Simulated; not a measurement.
# Be2Al5: what a guessed cell relaxes into, part 3 of 4

Where does this trial cell of Be2Al5 go when cell and atoms are let free?

DFT PBE, scalar-relativistic, plane waves, PAW. Earlier steps stand in the parts before.

## Step 4: Another rough relaxation

The end of the coarse run is made exact in the group found at a tolerance of 0.06 Å and reduced to its primitive cell.

File input.yaml:

```yaml
crystal:
  lattice:
    - [6.5419281696, 0.0, 0.0]
    - [0.0, 6.5419281696, 0.0]
    - [0.0, 0.0, 2.6078991252]
  atoms:
    - { symbol: Be, position: [0.5, 0.0, 0.0] }
    - { symbol: Be, position: [0.0, 0.5, 0.0] }
    - { symbol: Al, position: [0.7905002497, 0.7905002497, 0.5] }
    - { symbol: Al, position: [0.2094997503, 0.2094997503, 0.5] }
    - { symbol: Al, position: [0.2094997503, 0.7905002497, 0.5] }
    - { symbol: Al, position: [0.7905002497, 0.2094997503, 0.5] }
    - { symbol: Al, position: [0.5, 0.5, 0.5] }
basis:
  ecutwfc: 420
kpoints:
  mp_grid: { grid: [4, 4, 6] }
hamiltonian:
  xc: pbe
scf:
  occupations: { method: gaussian, width: 0.1 }
  lower_state_search: "off"
output:
  forces: true
  stress: true
  eigenvalues: true
relax:
  adjacent_minimum: "off"
  f_tol: 0.04
  max_steps: 70
  cell: { stress_tol: 0.4 }
```

Launch:

```bash
$ dft run input.yaml --threads 1 --pin off --max-ram 2048MiB --backend cpu --events-out ev --progress --plain --runs-dir out
```

The log of the run:

```text
Warning: RAYON_NUM_THREADS=1 ignored (pool sized by the plan → 1); use --threads N
Engine: dft, aarch64-unknown-linux-gnu
Pseudopotentials: kind: paw
Pseudopotential: Be, paw, valence charge 2, recommended cutoff 420 eV (normal), Be.paw
Pseudopotential: Al, paw, valence charge 3, recommended cutoff 420 eV (normal), Al.paw
Functional definition: PBE
  parameter kappa = 0.804
  parameter beta = 0.06672455060314922
  exchange = pbe_x(kappa = kappa, mu = beta*pi^2/3)
  correlation = pbe_c(beta = beta)
Crystal: 7 atoms, lattice volume = 111.610 Å³
Basis set: ecut = 420 eV, 2181 PW (Γ), exchange–correlation on 90×90×36 points (8 copies of the dense FFT grid, shifted against one another)
Bands: 17, of which v1, the nominal top of the filled ones, is band 10 counted from 1 (9 counted from 0)
Symmetry: 16 space group operations
Space group: P4/mmm (ITA 123), of the structure as read, at distance tolerance 4.8e-5 Å
k-points: 24 of 96
Non-local potential: Be, projectors of the file, l = 0: 2, l = 1: 2, l = 2: 1
Non-local potential: Al, projectors of the file, l = 0: 2, l = 1: 2, l = 2: 1
PAW form: soft (Blöchl's): semilocal exchange-correlation on the pseudo side does not see the compensation charge
PAW one-centre angular grid: Be, 110 points (default); XC on 64 Gauss nodes
PAW one-centre angular grid: Al, 110 points (default); XC on 64 Gauss nodes
Initial density: superposition of atomic densities (neutral atoms: chi_scale 0, normalization atom), corrected by the library's trained network
Initial wavefunctions: pseudopotential atomic-orbital guess
Functional: x = pbe(κ = 0.804, μ = 0.2195149727645171), c = pbe(β = 0.06672455060314922)
SCF iter   1: F=—  HF=-2870.184358 eV  |F-HF|=—  |Δ(HF+E_count)|=         —  Δρ=1.16e-3  dr2=1.97e-3  ethr=1.77e-3  ⟨swp⟩=9.1  Hψ=3095  notcnv=0  defer=1
preconditioner: auto → Kerker (q_TF=auto, 2.031 Å⁻¹)  [metal: Δε(μ)=0.043 eV  Ē_g=6.701 eV  σ=0.100 eV  W_gap=0.24  n_scr=12 (ndim 8)  ℏωp=15.3 eV  f_vac=0.000  D(μ)=4.06/eV (n_scr^D=22)]
SCF iter   2: F=—  HF=-2870.184241 eV  |F-HF|=—  |Δ(HF+E_count)|=   1.17e-4  Δρ=7.11e-4  dr2=8.40e-4  ethr=1.04e-5  ⟨swp⟩=1.9  Hψ=709  notcnv=0  defer=1
SCF iter   3: F=—  HF=-2870.184192 eV  |F-HF|=—  |Δ(HF+E_count)|=   4.90e-5  Δρ=1.62e-4  dr2=1.23e-4  ethr=4.42e-6  ⟨swp⟩=2.7  Hψ=592  notcnv=0  defer=1
SCF iter   4: F=—  HF=-2870.184169 eV  |F-HF|=—  |Δ(HF+E_count)|=   2.31e-5  Δρ=8.29e-5  dr2=2.79e-5  ethr=6.47e-7  ⟨swp⟩=1.0  Hψ=367  notcnv=0  defer=1
SCF iter   5: F=—  HF=-2870.183996 eV  |F-HF|=—  |Δ(HF+E_count)|=   1.73e-4  Δρ=1.07e-5  dr2=1.44e-7  ethr=1.47e-7  ⟨swp⟩=2.6  Hψ=568  notcnv=0  defer=1
SCF iter   6: F=-2870.183996 eV  HF=-2870.183996 eV  |F-HF|=1.44e-8  |Δ(HF+E_count)|=   7.40e-9  Δρ=2.04e-6  dr2=1.77e-8  ethr=5.26e-10  ⟨swp⟩=7.5  Hψ=1754  notcnv=0
SCF 1 converged in 6 iterations: F = -2870.183996 eV  dr2 = 1.77e-8
relax step   1: F+E_penalty+E_count = -2870.18399622 eV  Δ(F+E_penalty+E_count) = +0.000e0 eV  max|allowed force component| = 9.098e-2 eV/Å  Δτ_max = 0.0000 Å  P = -0.150 GPa  Ω = 111.610 Å³  (6 SCF iters, dr2 threshold 1.00e-7 eV, accepted)
Crystal: 7 atoms, lattice volume = 110.093 Å³
Basis set: ecut = 420 eV, 2165 PW (Γ), exchange–correlation on 90×90×36 points (8 copies of the dense FFT grid, shifted against one another)
Initial density: handed on by an earlier stage of this run
Initial wavefunctions: those handed on with the density
iter 1 solved again at ethr=1.68e-4 eV; its pass at ethr=3.10e-3 eV (dr2=3.19e-2 eV) is discarded
SCF iter   1: F=—  HF=-2870.285555 eV  |F-HF|=—  |Δ(HF+E_count)|=         —  Δρ=4.26e-3  dr2=3.25e-2  ethr=1.68e-4  ⟨swp⟩=1.1  Hψ=2898  notcnv=0
preconditioner: auto → Kerker (q_TF=auto, 2.036 Å⁻¹)  [metal: Δε(μ)=0.068 eV  Ē_g=6.762 eV  σ=0.100 eV  W_gap=0.35  n_scr=12 (ndim 8)  ℏωp=15.4 eV  f_vac=0.000  D(μ)=4.23/eV (n_scr^D=30)]
SCF iter   2: F=—  HF=-2870.279273 eV  |F-HF|=—  |Δ(HF+E_count)|=   6.28e-3  Δρ=2.54e-3  dr2=1.12e-2  ethr=1.68e-4  ⟨swp⟩=1.0  Hψ=408  notcnv=0
SCF iter   3: F=—  HF=-2870.275973 eV  |F-HF|=—  |Δ(HF+E_count)|=   3.30e-3  Δρ=1.40e-4  dr2=2.25e-5  ethr=5.88e-5  ⟨swp⟩=2.3  Hψ=636  notcnv=0
SCF iter   4: F=—  HF=-2870.275772 eV  |F-HF|=—  |Δ(HF+E_count)|=   2.01e-4  Δρ=3.72e-5  dr2=1.51e-6  ethr=3.68e-9  ⟨swp⟩=7.2  Hψ=2096  notcnv=0
SCF iter   5: F=-2870.275772 eV  HF=-2870.275772 eV  |F-HF|=4.15e-9  |Δ(HF+E_count)|=   5.23e-8  Δρ=4.85e-6  dr2=2.75e-8  ethr=3.68e-9  ⟨swp⟩=3.5  Hψ=1016  notcnv=0
the search or the solves at the SCF's close seem to have found levels that the self-consistency loop had missed (the run counts 2). By its estimate they hold under 1e-12 electrons; where the run keeps them, the occupations were computed again with them
SCF 2 converged in 5 iterations: F = -2870.275772 eV  dr2 = 2.75e-8
relax step   2: F+E_penalty+E_count = -2870.27577205 eV  Δ(F+E_penalty+E_count) = -9.178e-2 eV  max|allowed force component| = 4.849e-2 eV/Å  Δτ_max = 0.0206 Å  P = +0.539 GPa  Ω = 110.093 Å³  energy of the carried Pulay correction = +4.666e-4 eV  (5 SCF iters, dr2 threshold 7.00e-7 eV, accepted)
Crystal: 7 atoms, lattice volume = 110.947 Å³
Basis set: ecut = 420 eV, 2157 PW (Γ), exchange–correlation on 90×90×36 points (8 copies of the dense FFT grid, shifted against one another)
iter 1 solved again at ethr=7.58e-5 eV; its pass at ethr=3.10e-3 eV (dr2=1.44e-2 eV) is discarded
SCF iter   1: F=—  HF=-2870.298841 eV  |F-HF|=—  |Δ(HF+E_count)|=         —  Δρ=2.00e-3  dr2=1.47e-2  ethr=7.58e-5  ⟨swp⟩=1.1  Hψ=2727  notcnv=0
preconditioner: auto → Kerker (q_TF=auto, 2.033 Å⁻¹)  [metal: Δε(μ)=0.048 eV  Ē_g=6.739 eV  σ=0.100 eV  W_gap=0.26  n_scr=12 (ndim 8)  ℏωp=15.4 eV  f_vac=0.000  D(μ)=5.66/eV (n_scr^D=46)]
SCF iter   2: F=—  HF=-2870.296598 eV  |F-HF|=—  |Δ(HF+E_count)|=   2.24e-3  Δρ=1.12e-3  dr2=3.91e-3  ethr=7.58e-5  ⟨swp⟩=1.0  Hψ=408  notcnv=0
SCF iter   3: F=—  HF=-2870.295746 eV  |F-HF|=—  |Δ(HF+E_count)|=   8.51e-4  Δρ=1.28e-4  dr2=2.66e-5  ethr=2.06e-5  ⟨swp⟩=1.9  Hψ=526  notcnv=0
SCF iter   4: F=—  HF=-2870.295479 eV  |F-HF|=—  |Δ(HF+E_count)|=   2.68e-4  Δρ=3.11e-5  dr2=1.41e-6  ethr=1.40e-7  ⟨swp⟩=2.3  Hψ=629  notcnv=0
SCF iter   5: F=-2870.295479 eV  HF=-2870.295479 eV  |F-HF|=1.31e-8  |Δ(HF+E_count)|=   4.18e-8  Δρ=6.13e-6  dr2=6.77e-8  ethr=3.68e-9  ⟨swp⟩=5.2  Hψ=1596  notcnv=0
SCF 3 converged in 5 iterations: F = -2870.295479 eV  dr2 = 6.77e-8
relax step   3: F+E_penalty+E_count = -2870.29547858 eV  Δ(F+E_penalty+E_count) = -1.971e-2 eV  max|allowed force component| = 2.140e-2 eV/Å  Δτ_max = 0.0133 Å  P = -0.140 GPa  Ω = 110.947 Å³  energy of the carried Pulay correction = +2.031e-4 eV  (5 SCF iters, dr2 threshold 7.00e-7 eV, accepted)
Crystal: 7 atoms, lattice volume = 111.460 Å³
Basis set: ecut = 420 eV, 2221 PW (Γ), exchange–correlation on 90×90×36 points (8 copies of the dense FFT grid, shifted against one another)
iter 1 solved again at ethr=3.26e-4 eV; its pass at ethr=3.10e-3 eV (dr2=6.20e-2 eV) is discarded
SCF iter   1: F=—  HF=-2870.354201 eV  |F-HF|=—  |Δ(HF+E_count)|=         —  Δρ=5.57e-3  dr2=6.33e-2  ethr=3.26e-4  ⟨swp⟩=1.0  Hψ=3028  notcnv=0
preconditioner: auto → Kerker (q_TF=auto, 2.032 Å⁻¹)  [metal: Δε(μ)=0.087 eV  Ē_g=6.726 eV  σ=0.100 eV  W_gap=0.45  n_scr=12 (ndim 8)  ℏωp=15.3 eV  f_vac=0.000  D(μ)=2.15/eV (n_scr^D=8)]
SCF iter   2: F=—  HF=-2870.342345 eV  |F-HF|=—  |Δ(HF+E_count)|=   1.19e-2  Δρ=3.31e-3  dr2=2.05e-2  ethr=3.26e-4  ⟨swp⟩=1.0  Hψ=408  notcnv=0
SCF iter   3: F=—  HF=-2870.336422 eV  |F-HF|=—  |Δ(HF+E_count)|=   5.92e-3  Δρ=2.84e-4  dr2=1.42e-4  ethr=1.08e-4  ⟨swp⟩=2.1  Hψ=589  notcnv=0
SCF iter   4: F=—  HF=-2870.336149 eV  |F-HF|=—  |Δ(HF+E_count)|=   2.73e-4  Δρ=5.74e-5  dr2=4.79e-6  ethr=7.49e-7  ⟨swp⟩=2.3  Hψ=640  notcnv=0
SCF iter   5: F=-2870.336149 eV  HF=-2870.336149 eV  |F-HF|=3.12e-8  |Δ(HF+E_count)|=   1.03e-7  Δρ=1.13e-5  dr2=2.29e-7  ethr=3.68e-9  ⟨swp⟩=8.9  Hψ=2034  notcnv=0
the search or the solves at the SCF's close seem to have found levels that the self-consistency loop had missed (the run counts 3). By its estimate they hold under 1e-12 electrons; where the run keeps them, the occupations were computed again with them
SCF 4 converged in 5 iterations: F = -2870.336149 eV  dr2 = 2.29e-7
relax step   4: F+E_penalty+E_count = -2870.33614926 eV  Δ(F+E_penalty+E_count) = -4.067e-2 eV  max|allowed force component| = 1.165e-1 eV/Å  Δτ_max = 0.0186 Å  P = -0.036 GPa  Ω = 111.460 Å³  energy of the carried Pulay correction = +4.594e-5 eV  (5 SCF iters, dr2 threshold 7.00e-7 eV, accepted)
Crystal: 7 atoms, lattice volume = 111.198 Å³
Basis set: ecut = 420 eV, 2189 PW (Γ), exchange–correlation on 90×90×36 points (8 copies of the dense FFT grid, shifted against one another)
iter 1 solved again at ethr=1.62e-4 eV; its pass at ethr=3.10e-3 eV (dr2=3.09e-2 eV) is discarded
SCF iter   1: F=—  HF=-2870.347672 eV  |F-HF|=—  |Δ(HF+E_count)|=         —  Δρ=3.27e-3  dr2=3.12e-2  ethr=1.62e-4  ⟨swp⟩=1.0  Hψ=2903  notcnv=0
preconditioner: auto → Kerker (q_TF=auto, 2.032 Å⁻¹)  [metal: Δε(μ)=0.022 eV  Ē_g=6.725 eV  σ=0.100 eV  W_gap=0.12  n_scr=12 (ndim 8)  ℏωp=15.3 eV  f_vac=0.000  D(μ)=3.78/eV (n_scr^D=22)]
SCF iter   2: F=—  HF=-2870.342556 eV  |F-HF|=—  |Δ(HF+E_count)|=   5.12e-3  Δρ=1.82e-3  dr2=7.91e-3  ethr=1.62e-4  ⟨swp⟩=1.0  Hψ=408  notcnv=0
SCF iter   3: F=—  HF=-2870.340677 eV  |F-HF|=—  |Δ(HF+E_count)|=   1.88e-3  Δρ=2.32e-4  dr2=8.41e-5  ethr=4.16e-5  ⟨swp⟩=1.8  Hψ=519  notcnv=0
SCF iter   4: F=—  HF=-2870.340390 eV  |F-HF|=—  |Δ(HF+E_count)|=   2.87e-4  Δρ=3.51e-5  dr2=1.50e-6  ethr=4.43e-7  ⟨swp⟩=2.5  Hψ=641  notcnv=0
SCF iter   5: F=-2870.340390 eV  HF=-2870.340390 eV  |F-HF|=2.83e-8  |Δ(HF+E_count)|=   1.83e-8  Δρ=5.30e-6  dr2=7.27e-8  ethr=3.68e-9  ⟨swp⟩=5.5  Hψ=1643  notcnv=0
SCF 5 converged in 5 iterations: F = -2870.340390 eV  dr2 = 7.27e-8
relax step   5: F+E_penalty+E_count = -2870.34039013 eV  Δ(F+E_penalty+E_count) = -4.241e-3 eV  max|allowed force component| = 2.002e-2 eV/Å  Δτ_max = 0.0198 Å  P = -0.167 GPa  Ω = 111.198 Å³  energy of the carried Pulay correction = +1.263e-4 eV  (5 SCF iters, dr2 threshold 7.00e-7 eV, accepted)
Crystal: 7 atoms, lattice volume = 111.204 Å³
iter 1 solved again at ethr=3.50e-5 eV; its pass at ethr=3.10e-3 eV (dr2=6.65e-3 eV) is discarded
SCF iter   1: F=—  HF=-2870.354896 eV  |F-HF|=—  |Δ(HF+E_count)|=         —  Δρ=1.94e-3  dr2=6.70e-3  ethr=3.50e-5  ⟨swp⟩=1.0  Hψ=2880  notcnv=0
preconditioner: auto → Kerker (q_TF=auto, 2.032 Å⁻¹)  [metal: Δε(μ)=0.041 eV  Ē_g=6.729 eV  σ=0.100 eV  W_gap=0.23  n_scr=12 (ndim 8)  ℏωp=15.3 eV  f_vac=0.000  D(μ)=2.53/eV (n_scr^D=12)]
SCF iter   2: F=—  HF=-2870.353588 eV  |F-HF|=—  |Δ(HF+E_count)|=   1.31e-3  Δρ=1.14e-3  dr2=2.16e-3  ethr=3.50e-5  ⟨swp⟩=1.0  Hψ=408  notcnv=0
SCF iter   3: F=—  HF=-2870.352947 eV  |F-HF|=—  |Δ(HF+E_count)|=   6.41e-4  Δρ=8.89e-5  dr2=1.36e-5  ethr=1.14e-5  ⟨swp⟩=1.7  Hψ=524  notcnv=0
SCF iter   4: F=—  HF=-2870.352689 eV  |F-HF|=—  |Δ(HF+E_count)|=   2.58e-4  Δρ=1.80e-5  dr2=4.07e-7  ethr=3.68e-9  ⟨swp⟩=6.3  Hψ=2040  notcnv=0
SCF iter   5: F=-2870.352689 eV  HF=-2870.352689 eV  |F-HF|=4.79e-9  |Δ(HF+E_count)|=   1.59e-8  Δρ=2.53e-6  dr2=1.36e-8  ethr=2.14e-9  ⟨swp⟩=2.0  Hψ=1202  notcnv=0
the search or the solves at the SCF's close seem to have found levels that the self-consistency loop had missed (the run counts 2). By its estimate they hold under 1e-12 electrons; where the run keeps them, the occupations were computed again with them
SCF 6 converged in 5 iterations: F = -2870.352689 eV  dr2 = 1.36e-8
relax step   6: F+E_penalty+E_count = -2870.35268929 eV  Δ(F+E_penalty+E_count) = -1.230e-2 eV  max|allowed force component| = 4.442e-4 eV/Å  Δτ_max = 0.0043 Å  P = +0.010 GPa  Ω = 111.204 Å³  energy of the carried Pulay correction = +1.243e-4 eV  (5 SCF iters, dr2 threshold 7.00e-7 eV, accepted)
Crystal: 7 atoms, lattice volume = 111.169 Å³
iter 1 solved again at ethr=1.42e-6 eV; its pass at ethr=3.10e-3 eV (dr2=2.69e-4 eV) is discarded
SCF iter   1: F=—  HF=-2870.353999 eV  |F-HF|=—  |Δ(HF+E_count)|=         —  Δρ=4.28e-4  dr2=2.95e-4  ethr=1.42e-6  ⟨swp⟩=2.5  Hψ=2672  notcnv=0
preconditioner: auto → Kerker (q_TF=auto, 2.032 Å⁻¹)  [metal: Δε(μ)=0.117 eV  Ē_g=6.719 eV  σ=0.100 eV  W_gap=0.48  n_scr=12 (ndim 8)  ℏωp=15.4 eV  f_vac=0.000  D(μ)=2.90/eV (n_scr^D=12)]
SCF iter   2: F=—  HF=-2870.353676 eV  |F-HF|=—  |Δ(HF+E_count)|=   3.23e-4  Δρ=2.52e-4  dr2=9.87e-5  ethr=1.42e-6  ⟨swp⟩=1.0  Hψ=408  notcnv=0
SCF iter   3: F=-2870.353646 eV  HF=-2870.353646 eV  |F-HF|=1.76e-7  |Δ(HF+E_count)|=   3.03e-5  Δρ=1.79e-5  dr2=5.11e-7  ethr=3.68e-9  ⟨swp⟩=4.4  Hψ=2006  notcnv=0
SCF 7 converged in 3 iterations: F = -2870.353646 eV  dr2 = 5.11e-7
relax step   7: F+E_penalty+E_count = -2870.35364583 eV  Δ(F+E_penalty+E_count) = -9.565e-4 eV  max|allowed force component| = 7.832e-4 eV/Å  Δτ_max = 0.0002 Å  P = -0.007 GPa  Ω = 111.169 Å³  energy of the carried Pulay correction = +1.350e-4 eV  (3 SCF iters, dr2 threshold 7.00e-7 eV, accepted)
Basis set: ecut = 420 eV, 2221 PW (Γ), exchange–correlation on 90×90×40 points (8 copies of the dense FFT grid, shifted against one another)
Initial wavefunctions: pseudopotential atomic-orbital guess (no wavefunctions were taken with the density)
iter 1 solved again at ethr=2.59e-6 eV; its pass at ethr=3.10e-3 eV (dr2=4.92e-4 eV) is discarded
SCF iter   1: F=—  HF=-2870.356140 eV  |F-HF|=—  |Δ(HF+E_count)|=         —  Δρ=9.05e-5  dr2=1.45e-6  ethr=2.59e-6  ⟨swp⟩=2.1  Hψ=3788  notcnv=0
eigensolver tolerance schedule: the retry pair's looser diagonalisation over-reported the residual by 336.89 of it (diagonalisation noise at 0.39 of the residual, at the tolerance the schedule requests for it); recorded, not acted on — ethr = c·dr2/N_el stays at c = 1.0e-1
preconditioner: auto → Kerker (q_TF=auto, 2.032 Å⁻¹)  [metal: Δε(μ)=0.117 eV  Ē_g=6.719 eV  σ=0.100 eV  W_gap=0.48  n_scr=12 (ndim 8)  ℏωp=15.4 eV  f_vac=0.000  D(μ)=2.89/eV (n_scr^D=12)]
SCF iter   2: F=—  HF=-2870.356001 eV  |F-HF|=—  |Δ(HF+E_count)|=   1.39e-4  Δρ=4.86e-5  dr2=5.06e-7  ethr=7.66e-9  ⟨swp⟩=2.0  Hψ=639  notcnv=0
SCF iter   3: F=—  HF=-2870.356004 eV  |F-HF|=—  |Δ(HF+E_count)|=   2.66e-6  Δρ=3.09e-6  dr2=8.34e-9  ethr=2.66e-9  ⟨swp⟩=2.1  Hψ=635  notcnv=0
SCF iter   4: F=-2870.356004 eV  HF=-2870.356004 eV  |F-HF|=1.21e-10  |Δ(HF+E_count)|=   6.10e-9  Δρ=1.06e-6  dr2=1.24e-9  ethr=2.36e-11  ⟨swp⟩=5.0  Hψ=1467  notcnv=0
SCF 8 converged in 4 iterations: F = -2870.356004 eV  dr2 = 1.24e-9
relax step   8: F+E_penalty+E_count = -2870.35600357 eV  Δ(F+E_penalty+E_count) = -2.358e-3 eV  max|allowed force component| = 7.692e-4 eV/Å  Δτ_max = 0.0000 Å  P = +0.014 GPa  Ω = 111.169 Å³  stress off target by 9.19e-2 GPa  SCF on the basis re-selected at this cell (its energy is not comparable with the rows above)  (4 SCF iters)
basis re-selected at this cell: Δ(F+E_penalty+E_count) = -2.358e-3 eV, ΔP = +0.021 GPa vs the last step (what re-selecting the basis moved, of the pressure what is left beyond the Pulay correction that the steps carried, after the strain that the cell walked since its last selection, with what the two solves' SCF thresholds leave and, on support functions, any second-order correction that the steps lacked; it is no measure of the basis error at this ecutwfc). The dense FFT grid was sized anew with the basis: this SCF ran on 45×45×20 points, the steps before it on 45×45×18, so part of this shift can come from that change (see relax.cell in the input reference). This SCF's stress stands 9.19e-2 GPa from its target on what of the cell is left free (relax.cell.stress_tol is 4.00e-1 GPa) and its largest allowed force component is 7.69e-4 eV/Å (relax.f_tol is 4.00e-2 eV/Å): within both
SCF converged after 4 iterations
Free energy (F): -2870.356004 eV
Harris-Foulkes:  -2870.356004 eV  (|F-HF|=1.21e-10)
Internal energy: -2870.341544 eV  (E = F + TS)
E sigma→0 (E₀):  -2870.348774 eV
Entropy (-TS):   -0.014459 eV (-2.066 meV/atom)
Fermi energy:    6.689702 eV
--- Per-component energies (eV) ---
  E_band       = 48.023634
  E_kinetic    = 144.806658
  E_local      = 37.828821  (includes V_loc(G=0)·N_el)
  E_nonlocal   = 63.028539
  E_hartree    = 2.044937
  E_xc         = -233.565443
  E_vxc        = -180.230922  (∫ρ·V_xc dr)
  E_paw        = -2456.133960  (= ΣΔE_a)
  E_vpaw       = -21.499350  (= ΣTr[D̂ρ^β])
  E_aug_tail   = -0.000012  (compensation charges beyond the density's cutoff)
  E_ewald      = -428.351084
  E_smearing   = -0.014459  (= −TS)
  E_closure    = -0.000000  (closes the sum)
  Σ components = -2870.356004   (vs F -2870.356004, Δ=0.00e0)
--- Forces (eV/Å), atoms counted from 1 ---
  atom   1  Be    -0.00000000     0.00000000     0.00000000
  atom   2  Be     0.00000000     0.00000000     0.00000000
  atom   3  Al     0.00076922     0.00076922    -0.00000000
  atom   4  Al    -0.00076922    -0.00076922     0.00000000
  atom   5  Al    -0.00076922     0.00076922     0.00000000
  atom   6  Al     0.00076922    -0.00076922    -0.00000000
  atom   7  Al    -0.00000000    -0.00000000     0.00000000
  max |Σ_I F_I| component: 2.60e-18 eV/Å
--- Stress (GPa, compression-positive) ---
       -0.025156      -0.000000      -0.000000
       -0.000000      -0.025156      -0.000000
       -0.000000      -0.000000       0.091914
  P = ⅓ Tr σ = 0.0139 GPa (0.139 kbar)
--- Band table (eV; the first three rows and the last of 24) ---
  k-point 0: bands = ["-3.6812", "-0.5209", "-0.5209", "0.1375", "0.2748", "2.9384", "2.9384", "3.3568", "4.4172", "9.3009", "9.3009", "10.6221", "11.3501", "12.0496", "12.0496", "12.5803", "13.0446"]
  k-point 1: bands = ["-3.1802", "-0.0051", "-0.0051", "0.6378", "0.6989", "3.4257", "3.4257", "3.8654", "4.8201", "8.3768", "9.6423", "9.6423", "11.0749", "11.2153", "11.2697", "11.4774", "11.4774"]
  k-point 2: bands = ["-1.7001", "1.5273", "1.5273", "1.9280", "2.1103", "4.2375", "4.8694", "4.8694", "5.3559", "5.9813", "7.4406", "7.4406", "7.6603", "8.1095", "10.1048", "10.1048", "10.9514"]
  k-point 23: bands = ["1.8697", "1.8697", "2.2600", "2.3204", "2.6870", "2.9991", "3.1161", "3.1161", "7.7649", "7.9403", "7.9403", "8.0743", "8.4345", "9.1361", "9.2055", "9.6380", "9.6380"]
--- Relaxed structure (7 steps of the walk, 7 accepted, 1 SCFs on fresh bases) ---
  F+E_penalty+E_count = -2870.35600357 eV   max|allowed force component| = 7.692e-4 eV/Å   (the final SCF, on the basis selected at the relaxed cell)
  cell:  # Å, volume = 111.1689 Å³
    - [6.303078669451789, 1.0467399612692633e-32, 2.224326473585967e-33]
    - [5.757069786980948e-33, 6.303078669451789, 2.1589011701178555e-33]
    - [1.1996708662130737e-33, 8.606325729938219e-34, 2.79819319778276]
  atoms:
    - { symbol: Be, position: [0.5, -1.1305241336897452e-19, -3.4003084354556097e-34] }
    - { symbol: Be, position: [-1.5211764521375003e-19, 0.5, 1.0070877547913853e-35] }
    - { symbol: Al, position: [0.7909784522706748, 0.7909784522706748, 0.5000000000000001] }
    - { symbol: Al, position: [0.20902154772932524, 0.20902154772932524, 0.5000000000000001] }
    - { symbol: Al, position: [0.20902154772932524, 0.7909784522706748, 0.5000000000000001] }
    - { symbol: Al, position: [0.7909784522706748, 0.20902154772932524, 0.5000000000000001] }
    - { symbol: Al, position: [0.5, 0.5, 0.5000000000000001] }
```

Wall time 27 s (1 thread of Arm Neoverse V1, shared host); peak memory 0.35 GiB.

Step by step:

| step | E - E(step 1) (eV/cell) | largest force component (eV/Å) | pressure (GPa) | volume (Å³) |
| --- | --- | --- | --- | --- |
| 1 | 0.0000 | 0.0910 | -0.15 | 111.61 |
| 2 | -0.0918 | 0.0485 | 0.54 | 110.09 |
| 3 | -0.1115 | 0.0214 | -0.14 | 110.95 |
| 4 | -0.1522 | 0.1165 | -0.04 | 111.46 |
| 5 | -0.1564 | 0.0200 | -0.17 | 111.20 |
| 6 | -0.1687 | 0.0004 | 0.01 | 111.20 |
| 7 | -0.1696 | 0.0008 | -0.01 | 111.17 |
| 8 | -0.1720 | 0.0008 | 0.01 | 111.17 |

Step 1 is the start. Step 8 repeats the geometry before it on a plane-wave basis chosen anew for that cell, so its energy need not be comparable with the rows above.

|  | before | after | change |
| --- | --- | --- | --- |
| a (Å) | 6.542 | 6.303 | -3.7 % |
| b (Å) | 6.542 | 6.303 | -3.7 % |
| c (Å) | 2.608 | 2.798 | +7.3 % |
| volume (Å³/atom) | 15.94 | 15.88 | -0.4 % |
| shortest distance (Å) | 2.608 | 2.594 | -0.5 % |
| space group (0.01 Å) | P4/mmm | P4/mmm | same |

The run keeps the 16 symmetry operations of the start, so it could not have lowered the symmetry.

(Part 3 of 4 ends here.)
